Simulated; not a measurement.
# CdBr2: which structure is lowest

Which of 2 starting structures gives the lowest energy for CdBr2? Each is relaxed alike.

Computed with an electronic-structure code (DFT PBE, scalar-relativistic, plane waves, PAW, unless a step's input says otherwise).

## Step 1: The structure to begin with

Symmetry: P6_3/mmc, No. 194, hexagonal system. The conventional cell has a = 3.763 Å, b = 3.763 Å, c = 14.636 Å, α = 90.00°, β = 90.00°, γ = 120.00°. Cd (site symmetry -6m2) has 6 Br at 2.82 Å as nearest neighbours. Br (site symmetry 3m) has 3 Cd at 2.82 Å as nearest neighbours.

As a file:

```cif
data_structure
_symmetry_space_group_name_H-M 'P 1'
_symmetry_Int_Tables_number 1
_cell_length_a 3.7629
_cell_length_b 3.7629
_cell_length_c 14.6360
_cell_angle_alpha 90.000
_cell_angle_beta 90.000
_cell_angle_gamma 120.000
_cell_volume 179.47
loop_
_atom_site_label
_atom_site_type_symbol
_atom_site_fract_x
_atom_site_fract_y
_atom_site_fract_z
_atom_site_occupancy
Cd1 Cd 0.33333 0.66667 0.25000 1
Cd2 Cd 0.66667 0.33333 0.75000 1
Br1 Br 0.33333 0.66667 0.62750 1
Br2 Br 0.66667 0.33333 0.12750 1
Br3 Br 0.33333 0.66667 0.87250 1
Br4 Br 0.66667 0.33333 0.37250 1
```

This is candidate A: 2H molybdenite type (P6_3/mmc, No. 194).

## Step 2: Probe: one point at the start (candidate A)

Contents of input.yaml:

```yaml
crystal:
  lattice:
    - [3.7628633664, 0.0, 0.0]
    - [-1.8814316832, 3.2587352663, 0.0]
    - [0.0, 0.0, 14.6359954601]
  atoms:
    - { symbol: Cd, position: [0.3333333333, 0.6666666667, 0.25] }
    - { symbol: Cd, position: [0.6666666667, 0.3333333333, 0.75] }
    - { symbol: Br, position: [0.3333333333, 0.6666666667, 0.6275] }
    - { symbol: Br, position: [0.6666666667, 0.3333333333, 0.1275] }
    - { symbol: Br, position: [0.3333333333, 0.6666666667, 0.8725] }
    - { symbol: Br, position: [0.6666666667, 0.3333333333, 0.3725] }
basis:
  ecutwfc: 420
kpoints:
  mp_grid: { grid: [6, 6, 2] }
hamiltonian:
  xc: pbe
scf:
  occupations: { method: gaussian, width: 0.1 }
  lower_state_search: "off"
output:
  forces: true
  stress: true
  eigenvalues: true
```

Launch:

```sh
dft run input.yaml --threads 1 --pin off --max-ram 2560MiB --backend cpu --events-out ev --progress --plain --runs-dir out
```

Output (excerpt; [...] marks lines left out):

```text
[...]
SCF converged after 8 iterations
Free energy (F): -27646.065650 eV
[...]
E sigma→0 (E₀):  -27646.065650 eV
Fermi energy:    5.218816 eV
[...]
--- Forces (eV/Å), atoms counted from 1 ---
  atom   1  Cd     0.00000000     0.00000000     0.00000000
  atom   2  Cd    -0.00000000    -0.00000000    -0.00000000
  atom   3  Br    -0.00000000    -0.00000000     0.11858514
  atom   4  Br    -0.00000000     0.00000000     0.11858514
  atom   5  Br     0.00000000    -0.00000000    -0.11858514
  atom   6  Br     0.00000000     0.00000000    -0.11858514
[...]
--- Stress (GPa, compression-positive) ---
        3.069436       0.000000       0.000000
        0.000000       3.069436       0.000000
        0.000000       0.000000      -0.446624
  P = ⅓ Tr σ = 1.8974 GPa (18.974 kbar)
--- Band table (eV; the first three rows and the last of 14) ---
[...]
```

Run time: 6.3 s. Hardware: 1 thread of Arm Neoverse V1, shared host; peak memory 0.41 GiB.

The probe gives pressure 1.9 GPa, largest force 0.12 eV/Å, gap on this mesh 2.24 eV. The gap decides the next run's mesh: 12×12×2 points and a smearing of 0.02 eV.

## Step 3: The relaxation (candidate A)

Changes to input.yaml since step 2:

```diff
@@ -15,3 +15,3 @@
 kpoints:
-  mp_grid: { grid: [6, 6, 2] }
+  mp_grid: { grid: [12, 12, 2] }
 hamiltonian:
@@ -19,4 +19,3 @@
 scf:
-  occupations: { method: gaussian, width: 0.1 }
-  lower_state_search: "off"
+  occupations: { method: gaussian, width: 0.02 }
 output:
@@ -25 +24,6 @@
   eigenvalues: true
+relax:
+  adjacent_minimum: "off"
+  f_tol: 0.01
+  max_steps: 80
+  cell: { stress_tol: 0.05 }
```

Launch:

```sh
dft run input.yaml --threads 1 --pin off --max-ram 2560MiB --backend cpu --events-out ev --progress --plain --runs-dir out
```

Output:

```text
Warning: RAYON_NUM_THREADS=1 ignored (pool sized by the plan → 1); use --threads N
Engine: dft, aarch64-unknown-linux-gnu
Pseudopotentials: kind: paw
Pseudopotential: Cd, paw, valence charge 20, recommended cutoff 420 eV (normal), Cd.paw
Pseudopotential: Br, paw, valence charge 7, recommended cutoff 420 eV (normal), Br.paw
Functional definition: PBE
  parameter kappa = 0.804
  parameter beta = 0.06672455060314922
  exchange = pbe_x(kappa = kappa, mu = beta*pi^2/3)
  correlation = pbe_c(beta = beta)
Crystal: 6 atoms, lattice volume = 179.469 Å³
Basis set: ecut = 420 eV, 3529 PW (Γ), exchange–correlation on 54×54×200 points (8 copies of the dense FFT grid, shifted against one another)
Bands: 41, of which v1, the nominal top of the filled ones, is band 34 counted from 1 (33 counted from 0)
Symmetry: 24 space group operations
Space group: P63/mmc (ITA 194), of the structure as read, at distance tolerance 5.6e-5 Å
k-points: 38 of 288
Non-local potential: Cd, projectors of the file, l = 0: 3, l = 1: 2, l = 2: 2, l = 3: 1
Non-local potential: Br, projectors of the file, l = 0: 2, l = 1: 2, l = 2: 2
PAW form: soft (Blöchl's): semilocal exchange-correlation on the pseudo side does not see the compensation charge
PAW one-centre angular grid: Cd, 590 points (default); XC on 64 Gauss nodes
PAW one-centre angular grid: Br, 110 points (default); XC on 64 Gauss nodes
Initial density: superposition of atomic densities (neutral atoms: chi_scale 0, normalization atom), corrected by the library's trained network
Initial wavefunctions: pseudopotential atomic-orbital guess
Functional: x = pbe(κ = 0.804, μ = 0.2195149727645171), c = pbe(β = 0.06672455060314922)
SCF iter   1: F=—  HF=-27646.063565 eV  |F-HF|=—  |Δ(HF+E_count)|=         —  Δρ=1.06e-3  dr2=3.46e-3  ethr=1.77e-3  ⟨swp⟩=11.3  Hψ=7752  notcnv=0  defer=1
preconditioner: auto → Resta (q_TF=auto, 2.321 Å⁻¹)  ε∞=4.0  [insulator: Δε(μ)=2.244 eV  Ē_g=11.557 eV  σ=0.020 eV  W_gap=1.00  n_scr=52 (ndim 8)  ℏωp=20.0 eV  f_vac=0.143  D(μ)=0.00/eV (n_scr^D=0)  ε∞_Penn≈4.0]
SCF iter   2: F=—  HF=-27646.068140 eV  |F-HF|=—  |Δ(HF+E_count)|=   4.57e-3  Δρ=6.20e-4  dr2=1.35e-3  ethr=5.09e-6  ⟨swp⟩=3.0  Hψ=3679  notcnv=0  defer=96
SCF iter   3: F=—  HF=-27646.068078 eV  |F-HF|=—  |Δ(HF+E_count)|=   6.20e-5  Δρ=4.01e-4  dr2=4.39e-4  ethr=1.98e-6  ⟨swp⟩=1.2  Hψ=1530  notcnv=0  defer=96
SCF iter   4: F=—  HF=-27646.068193 eV  |F-HF|=—  |Δ(HF+E_count)|=   1.15e-4  Δρ=1.10e-4  dr2=4.93e-5  ethr=6.45e-7  ⟨swp⟩=2.0  Hψ=2460  notcnv=0  defer=96
SCF iter   5: F=—  HF=-27646.068200 eV  |F-HF|=—  |Δ(HF+E_count)|=   7.12e-6  Δρ=4.96e-5  dr2=1.29e-5  ethr=7.24e-8  ⟨swp⟩=2.4  Hψ=2175  notcnv=0  defer=96
SCF iter   6: F=—  HF=-27646.068198 eV  |F-HF|=—  |Δ(HF+E_count)|=   1.96e-6  Δρ=1.63e-5  dr2=1.12e-6  ethr=1.90e-8  ⟨swp⟩=2.3  Hψ=1996  notcnv=0  defer=96
SCF iter   7: F=—  HF=-27646.068198 eV  |F-HF|=—  |Δ(HF+E_count)|=   9.82e-8  Δρ=5.22e-6  dr2=1.63e-7  ethr=1.64e-9  ⟨swp⟩=2.1  Hψ=2189  notcnv=0  defer=96
SCF iter   8: F=-27646.068198 eV  HF=-27646.068198 eV  |F-HF|=9.91e-9  |Δ(HF+E_count)|=   2.51e-8  Δρ=1.30e-6  dr2=1.38e-8  ethr=1.47e-10  ⟨swp⟩=10.3  Hψ=6430  notcnv=0
SCF 1 converged in 8 iterations: F = -27646.068198 eV  dr2 = 1.38e-8
relax step   1: F+E_penalty+E_count = -27646.06819776 eV  Δ(F+E_penalty+E_count) = +0.000e0 eV  max|allowed force component| = 1.186e-1 eV/Å  Δτ_max = 0.0000 Å  P = +1.889 GPa  Ω = 179.469 Å³  (8 SCF iters, dr2 threshold 1.00e-7 eV, accepted)
Crystal: 6 atoms, lattice volume = 196.565 Å³
Basis set: ecut = 420 eV, 3877 PW (Γ), exchange–correlation on 54×54×200 points (8 copies of the dense FFT grid, shifted against one another)
Initial density: handed on by an earlier stage of this run
Initial wavefunctions: those handed on with the density
iter 1 solved again at ethr=4.78e-4 eV; its pass at ethr=3.10e-3 eV (dr2=3.25e-1 eV) is discarded
SCF iter   1: F=—  HF=-27646.276015 eV  |F-HF|=—  |Δ(HF+E_count)|=         —  Δρ=6.11e-3  dr2=3.26e-1  ethr=4.78e-4  ⟨swp⟩=1.5  Hψ=9108  notcnv=0
preconditioner: auto → Resta (q_TF=auto, 2.286 Å⁻¹)  ε∞=3.9  [insulator: Δε(μ)=2.347 eV  Ē_g=11.310 eV  σ=0.020 eV  W_gap=1.00  n_scr=52 (ndim 8)  ℏωp=19.1 eV  f_vac=0.194  D(μ)=0.00/eV (n_scr^D=0)  ε∞_Penn≈3.9]
SCF iter   2: F=—  HF=-27646.199292 eV  |F-HF|=—  |Δ(HF+E_count)|=   7.67e-2  Δρ=2.88e-3  dr2=5.02e-2  ethr=4.78e-4  ⟨swp⟩=2.4  Hψ=2228  notcnv=0
SCF iter   3: F=—  HF=-27646.185108 eV  |F-HF|=—  |Δ(HF+E_count)|=   1.42e-2  Δρ=8.65e-4  dr2=4.09e-3  ethr=7.39e-5  ⟨swp⟩=2.5  Hψ=2591  notcnv=0  defer=98
SCF iter   4: F=—  HF=-27646.184202 eV  |F-HF|=—  |Δ(HF+E_count)|=   9.06e-4  Δρ=4.31e-4  dr2=5.31e-4  ethr=6.01e-6  ⟨swp⟩=2.1  Hψ=2389  notcnv=0  defer=98
SCF iter   5: F=—  HF=-27646.184281 eV  |F-HF|=—  |Δ(HF+E_count)|=   7.96e-5  Δρ=1.49e-4  dr2=5.26e-5  ethr=7.81e-7  ⟨swp⟩=2.2  Hψ=2440  notcnv=0  defer=98
SCF iter   6: F=—  HF=-27646.184340 eV  |F-HF|=—  |Δ(HF+E_count)|=   5.86e-5  Δρ=2.25e-5  dr2=1.13e-6  ethr=7.73e-8  ⟨swp⟩=2.1  Hψ=2204  notcnv=0  defer=98
SCF iter   7: F=-27646.184345 eV  HF=-27646.184344 eV  |F-HF|=2.84e-7  |Δ(HF+E_count)|=   4.60e-6  Δρ=4.83e-6  dr2=5.24e-8  ethr=8.82e-10  ⟨swp⟩=11.5  Hψ=7597  notcnv=0
SCF 2 converged in 7 iterations: F = -27646.184345 eV  dr2 = 5.24e-8
relax step   2: F+E_penalty+E_count = -27646.18434469 eV  Δ(F+E_penalty+E_count) = -1.161e-1 eV  max|allowed force component| = 3.278e-1 eV/Å  Δτ_max = 0.0964 Å  P = +0.612 GPa  Ω = 196.565 Å³  energy of the carried Pulay correction = -2.660e-3 eV  (7 SCF iters, dr2 threshold 6.00e-7 eV, accepted)
Crystal: 6 atoms, lattice volume = 195.021 Å³
Basis set: ecut = 420 eV, 3829 PW (Γ), exchange–correlation on 54×54×200 points (8 copies of the dense FFT grid, shifted against one another)
iter 1 solved again at ethr=2.87e-5 eV; its pass at ethr=3.10e-3 eV (dr2=1.95e-2 eV) is discarded
SCF iter   1: F=—  HF=-27646.222027 eV  |F-HF|=—  |Δ(HF+E_count)|=         —  Δρ=1.75e-3  dr2=1.95e-2  ethr=2.87e-5  ⟨swp⟩=2.7  Hψ=8698  notcnv=0
preconditioner: auto → Resta (q_TF=auto, 2.289 Å⁻¹)  ε∞=3.9  [insulator: Δε(μ)=2.252 eV  Ē_g=11.354 eV  σ=0.020 eV  W_gap=1.00  n_scr=52 (ndim 8)  ℏωp=19.2 eV  f_vac=0.170  D(μ)=0.00/eV (n_scr^D=0)  ε∞_Penn≈3.9]
SCF iter   2: F=—  HF=-27646.217526 eV  |F-HF|=—  |Δ(HF+E_count)|=   4.50e-3  Δρ=8.19e-4  dr2=3.16e-3  ethr=2.87e-5  ⟨swp⟩=2.1  Hψ=2210  notcnv=0
SCF iter   3: F=—  HF=-27646.216736 eV  |F-HF|=—  |Δ(HF+E_count)|=   7.90e-4  Δρ=2.30e-4  dr2=2.28e-4  ethr=4.65e-6  ⟨swp⟩=2.0  Hψ=2124  notcnv=0
SCF iter   4: F=—  HF=-27646.216737 eV  |F-HF|=—  |Δ(HF+E_count)|=   8.42e-7  Δρ=7.45e-5  dr2=2.01e-5  ethr=3.35e-7  ⟨swp⟩=2.1  Hψ=2498  notcnv=0
SCF iter   5: F=—  HF=-27646.216745 eV  |F-HF|=—  |Δ(HF+E_count)|=   8.21e-6  Δρ=4.19e-5  dr2=2.74e-6  ethr=2.96e-8  ⟨swp⟩=2.0  Hψ=2392  notcnv=0
SCF iter   6: F=-27646.216747 eV  HF=-27646.216747 eV  |F-HF|=1.88e-7  |Δ(HF+E_count)|=   1.41e-6  Δρ=1.04e-5  dr2=1.64e-7  ethr=8.82e-10  ⟨swp⟩=7.8  Hψ=7196  notcnv=0
SCF 3 converged in 6 iterations: F = -27646.216747 eV  dr2 = 1.64e-7
relax step   3: F+E_penalty+E_count = -27646.21674700 eV  Δ(F+E_penalty+E_count) = -3.240e-2 eV  max|allowed force component| = 2.060e-2 eV/Å  Δτ_max = 0.0408 Å  P = -0.012 GPa  Ω = 195.021 Å³  energy of the carried Pulay correction = -2.436e-3 eV  (6 SCF iters, dr2 threshold 6.00e-7 eV, accepted)
[... 11 lines left out ...]
relax step   4: F+E_penalty+E_count = -27646.21746036 eV  Δ(F+E_penalty+E_count) = -7.134e-4 eV  max|allowed force component| = 5.799e-3 eV/Å  Δτ_max = 0.0095 Å  P = +0.029 GPa  Ω = 195.830 Å³  energy of the carried Pulay correction = -2.554e-3 eV  (6 SCF iters, dr2 threshold 2.65e-8 eV, accepted)
[... 12 lines left out ...]
relax step   5: F+E_penalty+E_count = -27646.21886260 eV  Δ(F+E_penalty+E_count) = -1.402e-3 eV  max|allowed force component| = 2.341e-2 eV/Å  Δτ_max = 0.0388 Å  P = +0.101 GPa  Ω = 199.768 Å³  energy of the carried Pulay correction = -3.116e-3 eV  (7 SCF iters, dr2 threshold 1.98e-8 eV, accepted)
[... 11 lines left out ...]
relax step   6: F+E_penalty+E_count = -27646.21912913 eV  Δ(F+E_penalty+E_count) = -2.665e-4 eV  max|allowed force component| = 7.881e-3 eV/Å  Δτ_max = 0.0117 Å  P = -0.025 GPa  Ω = 201.877 Å³  energy of the carried Pulay correction = -3.410e-3 eV  (6 SCF iters, dr2 threshold 7.80e-8 eV, accepted)
[... 14 lines left out ...]
relax step   7: F+E_penalty+E_count = -27646.21909175 eV  Δ(F+E_penalty+E_count) = +3.738e-5 eV  max|allowed force component| = 2.383e-4 eV/Å  Δτ_max = 0.0150 Å  P = -0.000 GPa  Ω = 203.510 Å³  energy of the carried Pulay correction = -3.633e-3 eV  (8 SCF iters, accepted)
[... 12 lines left out ...]
relax step   8: F+E_penalty+E_count = -27646.21902954 eV  Δ(F+E_penalty+E_count) = +6.221e-5 eV  max|allowed force component| = 5.527e-4 eV/Å  Δτ_max = 0.0047 Å  P = +0.002 GPa  Ω = 204.060 Å³  energy of the carried Pulay correction = -3.708e-3 eV  (7 SCF iters, accepted)
Basis set: ecut = 420 eV, 4059 PW (Γ), exchange–correlation on 54×54×216 points (8 copies of the dense FFT grid, shifted against one another)
Initial wavefunctions: pseudopotential atomic-orbital guess (no wavefunctions were taken with the density)
iter 1 solved again at ethr=4.61e-6 eV; its pass at ethr=3.10e-3 eV (dr2=3.13e-3 eV) is discarded
SCF iter   1: F=—  HF=-27646.221451 eV  |F-HF|=—  |Δ(HF+E_count)|=         —  Δρ=1.61e-4  dr2=9.27e-6  ethr=4.61e-6  ⟨swp⟩=3.3  Hψ=11370  notcnv=0
eigensolver tolerance schedule: the retry pair's looser diagonalisation over-reported the residual by 337.07 of it (diagonalisation noise at 1.01 of the residual, at the tolerance the schedule requests for it); recorded, not acted on — ethr = c·dr2/N_el stays at c = 1.0e-1
preconditioner: auto → Resta (q_TF=auto, 2.272 Å⁻¹)  ε∞=3.7  [insulator: Δε(μ)=2.329 eV  Ē_g=11.331 eV  σ=0.020 eV  W_gap=1.00  n_scr=52 (ndim 8)  ℏωp=18.7 eV  f_vac=0.209  D(μ)=0.00/eV (n_scr^D=0)  ε∞_Penn≈3.7]
SCF iter   2: F=—  HF=-27646.221487 eV  |F-HF|=—  |Δ(HF+E_count)|=   3.56e-5  Δρ=7.42e-5  dr2=2.27e-6  ethr=1.36e-8  ⟨swp⟩=2.9  Hψ=3001  notcnv=0
SCF iter   3: F=—  HF=-27646.221643 eV  |F-HF|=—  |Δ(HF+E_count)|=   1.57e-4  Δρ=2.10e-5  dr2=1.55e-7  ethr=3.34e-9  ⟨swp⟩=2.3  Hψ=2162  notcnv=0
SCF iter   4: F=—  HF=-27646.221644 eV  |F-HF|=—  |Δ(HF+E_count)|=   2.68e-7  Δρ=1.21e-6  dr2=9.24e-10  ethr=2.27e-10  ⟨swp⟩=2.2  Hψ=2778  notcnv=0
SCF iter   5: F=—  HF=-27646.221644 eV  |F-HF|=—  |Δ(HF+E_count)|=   1.85e-9  Δρ=3.89e-7  dr2=1.50e-10  ethr=1.00e-12  ⟨swp⟩=6.8  Hψ=7299  notcnv=0
SCF iter   6: F=-27646.221644 eV  HF=-27646.221644 eV  |F-HF|=7.28e-12  |Δ(HF+E_count)|=  6.91e-11  Δρ=5.94e-8  dr2=5.81e-12  ethr=1.00e-12  ⟨swp⟩=4.3  Hψ=5144  notcnv=0
SCF 9 converged in 6 iterations: F = -27646.221644 eV  dr2 = 5.81e-12
relax step   9: F+E_penalty+E_count = -27646.22164372 eV  Δ(F+E_penalty+E_count) = -2.614e-3 eV  max|allowed force component| = 4.760e-4 eV/Å  Δτ_max = 0.0000 Å  P = -0.010 GPa  Ω = 204.060 Å³  stress off target by 1.15e-2 GPa  SCF on the basis re-selected at this cell (its energy is not comparable with the rows above)  (6 SCF iters)
basis re-selected at this cell: Δ(F+E_penalty+E_count) = -2.614e-3 eV, ΔP = -0.012 GPa vs the last step (what re-selecting the basis moved, of the pressure what is left beyond the Pulay correction that the steps carried, after the strain that the cell walked since its last selection, with what the two solves' SCF thresholds leave and, on support functions, any second-order correction that the steps lacked; it is no measure of the basis error at this ecutwfc). The dense FFT grid was sized anew with the basis: this SCF ran on 27×27×108 points, the steps before it on 27×27×100, so part of this shift can come from that change (see relax.cell in the input reference). This SCF's stress stands 1.15e-2 GPa from its target on what of the cell is left free (relax.cell.stress_tol is 5.00e-2 GPa) and its largest allowed force component is 4.76e-4 eV/Å (relax.f_tol is 1.00e-2 eV/Å): within both
SCF converged after 6 iterations
Free energy (F): -27646.221644 eV
Harris-Foulkes:  -27646.221644 eV  (|F-HF|=7.28e-12)
Internal energy: -27646.221644 eV  (E = F + TS)
E sigma→0 (E₀):  -27646.221644 eV
Fermi energy:    3.737218 eV
--- Per-component energies (eV) ---
  E_band       = -1253.870540
  E_kinetic    = 1539.269123
  E_local      = -12260.438701  (includes V_loc(G=0)·N_el)
  E_nonlocal   = 351.050610
  E_hartree    = 5550.301879
  E_xc         = -1407.339169
  E_vxc        = -852.116205  (∫ρ·V_xc dr)
  E_paw        = -17156.716620  (= ΣΔE_a)
  E_vpaw       = -1132.238950  (= ΣTr[D̂ρ^β])
  E_aug_tail   = 0.000027  (compensation charges beyond the density's cutoff)
  E_ewald      = -4262.348794
  E_smearing   = -0.000000  (= −TS)
  E_closure    = 0.000000  (closes the sum)
  Σ components = -27646.221644   (vs F -27646.221644, Δ=0.00e0)
--- Forces (eV/Å), atoms counted from 1 ---
  atom   1  Cd    -0.00000000     0.00000000    -0.00000000
  atom   2  Cd     0.00000000    -0.00000000     0.00000000
  atom   3  Br    -0.00000000     0.00000000    -0.00047600
  atom   4  Br    -0.00000000    -0.00000000    -0.00047600
  atom   5  Br    -0.00000000     0.00000000     0.00047600
  atom   6  Br     0.00000000    -0.00000000     0.00047600
  max |Σ_I F_I| component: 6.48e-17 eV/Å
--- Stress (GPa, compression-positive) ---
       -0.011463      -0.000000      -0.000000
        0.000000      -0.011463      -0.000000
       -0.000000      -0.000000      -0.008251
  P = ⅓ Tr σ = -0.0104 GPa (-0.104 kbar)
--- Band table (eV; the first three rows and the last of 38) ---
  k-point 0: bands = ["-98.4278", "-98.4278", "-59.5204", "-59.5204", "-59.5204", "-59.5204", "-59.4710", "-59.4710", "-11.0935", "-11.0745", "-10.7061", "-10.6829", "-4.5143", "-4.5143", "-4.5143", "-4.5143", "-4.4595", "-4.4570", "-4.3793", "-4.3793", "-4.3793", "-4.3793", "-0.9588", "-0.7982", "1.5193", "1.9516", "2.2957", "2.2957", "2.3097", "2.3097", "2.5574", "2.5574", "2.5724", "2.5724", "4.9019", "5.3628", "8.1119", "8.5836", "10.4404", "10.9188", "10.9188"]
  k-point 1: bands = ["-98.4278", "-98.4278", "-59.5204", "-59.5204", "-59.5204", "-59.5204", "-59.4710", "-59.4710", "-11.0843", "-11.0843", "-10.6942", "-10.6942", "-4.5143", "-4.5143", "-4.5143", "-4.5143", "-4.4582", "-4.4582", "-4.3793", "-4.3793", "-4.3793", "-4.3793", "-0.8829", "-0.8829", "1.7307", "1.7307", "2.3025", "2.3025", "2.3025", "2.3025", "2.5651", "2.5651", "2.5651", "2.5651", "5.1360", "5.1360", "8.3289", "8.3289", "10.9177", "10.9177", "10.9370"]
  k-point 2: bands = ["-98.4278", "-98.4278", "-59.5204", "-59.5204", "-59.5204", "-59.5204", "-59.4710", "-59.4710", "-11.0697", "-11.0511", "-10.6906", "-10.6681", "-4.5210", "-4.5202", "-4.4999", "-4.4998", "-4.4415", "-4.4398", "-4.3845", "-4.3845", "-4.3769", "-4.3765", "-0.9337", "-0.7855", "1.5611", "1.9510", "2.0226", "2.0545", "2.2340", "2.2500", "2.3630", "2.3885", "2.5373", "2.5549", "5.1679", "5.5601", "8.3955", "8.8616", "10.1282", "10.5301", "10.7721"]
  k-point 37: bands = ["-98.4278", "-98.4278", "-59.5211", "-59.5211", "-59.5210", "-59.5210", "-59.4709", "-59.4709", "-10.6615", "-10.6615", "-10.4259", "-10.4259", "-4.5593", "-4.5593", "-4.3631", "-4.3631", "-4.3540", "-4.3540", "-4.2909", "-4.2909", "-4.2303", "-4.2303", "-0.5805", "-0.5805", "0.2037", "0.2037", "0.5972", "0.5972", "0.7124", "0.7124", "1.4633", "1.4633", "2.4877", "2.4877", "6.3262", "6.3262", "7.8584", "7.8584", "10.7357", "10.7357", "11.5059"]
--- Relaxed structure (8 steps of the walk, 8 accepted, 1 SCFs on fresh bases) ---
  F+E_penalty+E_count = -27646.22164372 eV   max|allowed force component| = 4.760e-4 eV/Å   (the final SCF, on the basis selected at the relaxed cell)
  cell:  # Å, volume = 204.0604 Å³
    - [3.9173646566422438, 3.790103053374418e-33, 2.569561392118249e-33]
    - [-1.9586823283211219, 3.392537308539488, -2.463048230520061e-34]
    - [9.161661773686755e-33, 4.664118721149621e-33, 15.354653133553226]
  atoms:
    - { symbol: Cd, position: [0.33333333333333326, 0.6666666666666665, 0.25] }
    - { symbol: Cd, position: [0.6666666666666665, 0.33333333333333326, 0.75] }
    - { symbol: Br, position: [0.33333333333333326, 0.6666666666666665, 0.6367410838219387] }
    - { symbol: Br, position: [0.6666666666666665, 0.33333333333333326, 0.1367410838219387] }
    - { symbol: Br, position: [0.33333333333333326, 0.6666666666666665, 0.8632589161780614] }
    - { symbol: Br, position: [0.6666666666666665, 0.33333333333333326, 0.36325891617806133] }
```

It took 2.6 min on 1 thread of Arm Neoverse V1, shared host; peak memory 0.55 GiB.

Step by step:

```
step  E - E(step 1) (eV/cell)  largest force component (eV/Å)  pressure (GPa)  volume (Å³)
   1                   0.0000                          0.1186            1.89       179.47
   2                  -0.1161                          0.3278            0.61       196.56
   3                  -0.1485                          0.0206           -0.01       195.02
   4                  -0.1493                          0.0058            0.03       195.83
   5                  -0.1507                          0.0234            0.10       199.77
   6                  -0.1509                          0.0079           -0.03       201.88
   7                  -0.1509                          0.0002            0.00       203.51
   8                  -0.1508                          0.0006            0.00       204.06
   9                  -0.1534                          0.0005           -0.01       204.06
```

Step 1 is the start. Step 9 repeats the geometry before it on a plane-wave basis chosen anew for that cell, so its energy need not be comparable with the rows above.

|  | before | after | change |
| --- | --- | --- | --- |
| a (Å) | 3.763 | 3.917 | +4.1 % |
| b (Å) | 3.763 | 3.917 | +4.1 % |
| c (Å) | 14.636 | 15.355 | +4.9 % |
| volume (Å³/atom) | 29.91 | 34.01 | +13.7 % |
| shortest distance (Å) | 2.817 | 2.853 | +1.3 % |
| space group (0.01 Å) | P6_3/mmc | P6_3/mmc | same |

The end holds layers, chains or molecules that no bond joins, and this functional has no dispersion term, so the space between them comes out too large.

Forces and stress were held to the start's 24 operations: a distortion of lower symmetry was not tested.

(Continued in part 2 of 4.)
